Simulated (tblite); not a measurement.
# C4H8AsBO: the cost of one run

Programs: tblite 0.8.0 and PySCF 2.14.0, with density-fitted response routines of our own. Each step states its level of theory. These are calculated values for one molecule in the gas phase, unless marked as measured. Atoms count from 0, in the outputs and in this text.

### Step 1. The starting structure

15 atoms, charge 0, multiplicity 1; geometry from: force field or distance geometry start.

Bonds of the start (Å): O0–C1 1.28, C1–C2 1.45, C2–C3 1.49, C3–C4 1.33, C4–B5 1.55, B5–As6 2.08, C4–C1 1.44, C2–H7 1.12, C2–H8 1.11, C3–H9 1.07, B5–H10 1.21, B5–H11 1.18, As6–H12 1.59, As6–H13 1.54, As6–H14 1.58.

### Step 2. Optimising the geometry with GFN2-xTB

The job: settings as JSON, then the geometry in Å.

```
{"job": {"kind": "relax", "xc": "GFN2-xTB", "basis": "xTB"}, "charge": 0, "multiplicity": 1}
O     -1.066700    -2.391100     0.783900
C     -1.225000    -1.192000     0.367900
C     -2.271200    -0.186900     0.448200
C     -1.325900     0.669500    -0.319000
C     -0.385000    -0.266200    -0.352100
B      1.039800    -0.342600    -0.961700
As     2.295100     0.680200     0.337000
H     -2.386100     0.212400     1.489000
H     -3.222800    -0.428200    -0.075300
H     -1.387700     1.675000    -0.681200
H      1.076500     0.196400    -2.043700
H      1.397100    -1.456600    -1.104400
H      1.902100     0.127400     1.770500
H      3.786300     0.539500    -0.010300
H      1.769100     2.171200     0.329200
```

Launch:

```console
$ OMP_NUM_THREADS=1 python probes_run.py task.json out
```

This one command runs all jobs of the session in turn.

Q: Estimate the wall time and peak memory of this first job on 1 thread of Arm Neoverse N1, shared host.

About 1.5 s, with a peak of 0.18 GiB.
